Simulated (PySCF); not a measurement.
**ZrCl3F (ZrFCl3): levels of theory compared**

Aim: a comparison of 3 runs (HF/STO-3G, HF/3-21G, BP86/3-21G) of ZrCl3F (ZrFCl3). 

Program for the calculation: PySCF 2.14.0.

### Step 1. Starting point

ZrCl3F has 5 atoms, charge 0, and is taken as a singlet. As SMILES, `[F][Zr]([Cl])([Cl])[Cl]`. Geometry: a GFN2-xTB relaxation, a rough one for these elements and not checked as a minimum.

Bond lengths: Zr1–F2 1.833 Å, Zr1–Cl3 2.249 Å, Zr1–Cl4 2.249 Å, Zr1–Cl5 2.249 Å. Angles: F2–Zr1–Cl3 112.3°, F2–Zr1–Cl4 112.3°, F2–Zr1–Cl5 112.3°, Cl3–Zr1–Cl4 106.5°, Cl3–Zr1–Cl5 106.5°, Cl4–Zr1–Cl5 106.5°.

### Step 2. Energy and forces at HF/STO-3G (run 1)

job.py reads:

```python
import pyscf.grad
from pyscf import gto

molecule = gto.M(
    atom='''
Zr       0.000870      -0.001030       0.145590
F        0.012200      -0.015240       1.978740
Cl       2.076100       0.011080      -0.721150
Cl      -1.049060       1.804310      -0.688010
Cl      -1.040110      -1.799110      -0.715170
''',
    charge=0,
    verbose=4,
    spin=0,
    basis='sto-3g',
    max_memory=1860,
)

mf = molecule.RHF()
mf.conv_tol = 1e-10
mf.kernel()
if not mf.converged:
    mf = mf.newton().run(mf.mo_coeff, mf.mo_occ)

energy = mf.e_tot
print(f'total energy: {energy:.8f} hartree')
grad = mf.Gradients().kernel()
mf.analyze()
```

Command:

```sh
$ OMP_NUM_THREADS=1 python job.py
```

Output:

```text
PySCF version 2.14.0

[... 71 lines left out ...]
Total Energy =                       -4965.330727291111543
[... 9 lines left out ...]
MO #3   energy= -103.691894866094  occ= 2
[... 7 lines left out ...]
MO #11  energy= -12.8687122681271  occ= 2
[... 7 lines left out ...]
MO #19  energy= -7.81940518610918  occ= 2
[... 7 lines left out ...]
MO #27  energy= -6.93455501967853  occ= 2
[... 7 lines left out ...]
MO #35  energy= -1.44840192683513  occ= 2
[... 7 lines left out ...]
MO #43  energy= -0.465314583189268 occ= 2
[... 7 lines left out ...]
MO #51  energy= 0.20452761282974   occ= 0
[... 7 lines left out ...]
MO #59  energy= 0.851981392157512  occ= 0
[... 67 lines left out ...]
Dipole moment(X, Y, Z, Debye):  0.01420, -0.01724,  2.44085
```

Run time: 6 s. Hardware: 1 thread of Arm Neoverse V1, shared host; peak memory 0.13 GiB.

### Step 3. Energy and forces at HF/3-21G (run 2)

start.xyz reads:

```xyz
5

Zr     0.000870    -0.001030     0.145590
F      0.012200    -0.015240     1.978740
Cl     2.076100     0.011080    -0.721150
Cl    -1.049060     1.804310    -0.688010
Cl    -1.040110    -1.799110    -0.715170
```

calc.py reads:

```python
from pyscf import gto, scf

mol = gto.Mole()
mol.atom = 'start.xyz'
mol.max_memory = 1860
mol.spin = 0
mol.verbose = 4
mol.basis = '3-21g'
mol.build()

mf = scf.RHF(mol)
mf.conv_tol = 1e-10
mf.kernel()
if not mf.converged:
    mf = mf.newton().run(mf.mo_coeff, mf.mo_occ)

etot = mf.e_tot
print('E = %.10f Eh' % etot)
grad = mf.nuc_grad_method().kernel()
dip = mf.dip_moment()
pop, q = mf.mulliken_pop()
```

Command:

```sh
$ OMP_NUM_THREADS=1 python calc.py
```

Output:

```text
PySCF version 2.14.0

[... 59 lines left out ...]
converged SCF energy = -4993.15878988947
[... 12 lines left out ...]
Dipole moment(X, Y, Z, Debye):  0.00751, -0.00893,  1.40530
[... 90 lines left out ...]
charge of    4Cl =     -0.36065
```

It took 6.6 s on 1 thread of Arm Neoverse V1, shared host; peak memory 0.16 GiB.

### Step 4. Energy and forces at BP86/3-21G (run 3)

run.py reads:

```python
import pyscf.grad
from pyscf import gto, dft

mol = gto.M(
    atom='''
Zr     0.001644    -0.001946     0.275125
F      0.023055    -0.028799     3.739277
Cl     3.923260     0.020938    -1.362776
Cl    -1.982436     3.409652    -1.300150
Cl    -1.965523    -3.399825    -1.351475
''',
    verbose=4,
    basis='3-21g',
    unit='bohr',
    max_memory=1860,
    charge=0,
)

mf = dft.RKS(mol)
mf.xc = 'bp86'
mf.grids.level = 5
mf.conv_tol = 1e-10
mf.kernel()
if not mf.converged:
    mf = mf.newton().run(mf.mo_coeff, mf.mo_occ)

etot = mf.e_tot
print('E = %.10f Eh' % etot)
grad = mf.Gradients().kernel()
mf.analyze()
```

Command:

```sh
$ OMP_NUM_THREADS=1 python run.py
```

Output:

```text
PySCF version 2.14.0

[... 92 lines left out ...]
Nuclear Repulsion Energy =             782.740627388888015
[... 12 lines left out ...]
MO #7   energy= -79.7857309555815  occ= 2
[... 10 lines left out ...]
MO #18  energy= -6.97317147309106  occ= 2
[... 10 lines left out ...]
MO #29  energy= -6.73838903839213  occ= 2
[... 10 lines left out ...]
MO #40  energy= -0.416129662361804 occ= 2
[... 10 lines left out ...]
MO #51  energy= -0.13544977740018  occ= 0
[... 10 lines left out ...]
MO #62  energy= 0.140825240134128  occ= 0
[... 10 lines left out ...]
MO #73  energy= 0.648630694501198  occ= 0
[... 10 lines left out ...]
MO #84  energy= 3.26107115290521   occ= 0
[... 92 lines left out ...]
Dipole moment(X, Y, Z, Debye):  0.00726, -0.00883,  1.33590
```

It took 29 s on 1 thread of Arm Neoverse V1, shared host; peak memory 0.82 GiB.

### Step 5. Overview of the runs

```csv
run,level,integration grid,energy (Eh),dipole moment (D),HOMO energy (eV),LUMO energy (eV),wall time
1,HF/STO-3G,–,-4965.330727,2.44,-10.95,5.57,6 s
2,HF/3-21G,–,-4993.158790,1.41,-13.20,0.06,6.6 s
3,BP86/3-21G,5,-4998.218653,1.34,-8.56,-3.69,29 s
```

### Step 6. What came out

```
                       quantity           value
            run 3: total energy  -4998.21865 Eh
           run 3: dipole moment          1.34 D
             run 3: HOMO energy        -8.56 eV
             run 3: LUMO energy        -3.69 eV
           run 3: HOMO–LUMO gap         4.87 eV
run 3: largest force on an atom      2.523 eV/Å
```

What this shows: The dipole moment (its size) runs from 1.34 D (BP86/3-21G) to 2.44 D (HF/STO-3G). The two ends differ in method and basis. The HOMO–LUMO gap runs from 4.87 eV (BP86/3-21G) to 16.52 eV (HF/STO-3G). In run 1 the basis is minimal, so the values are rough. In runs 1, 2, 3 relativity is left out where basis or elements ask for it. All runs together took 42 s, the longest 29 s.
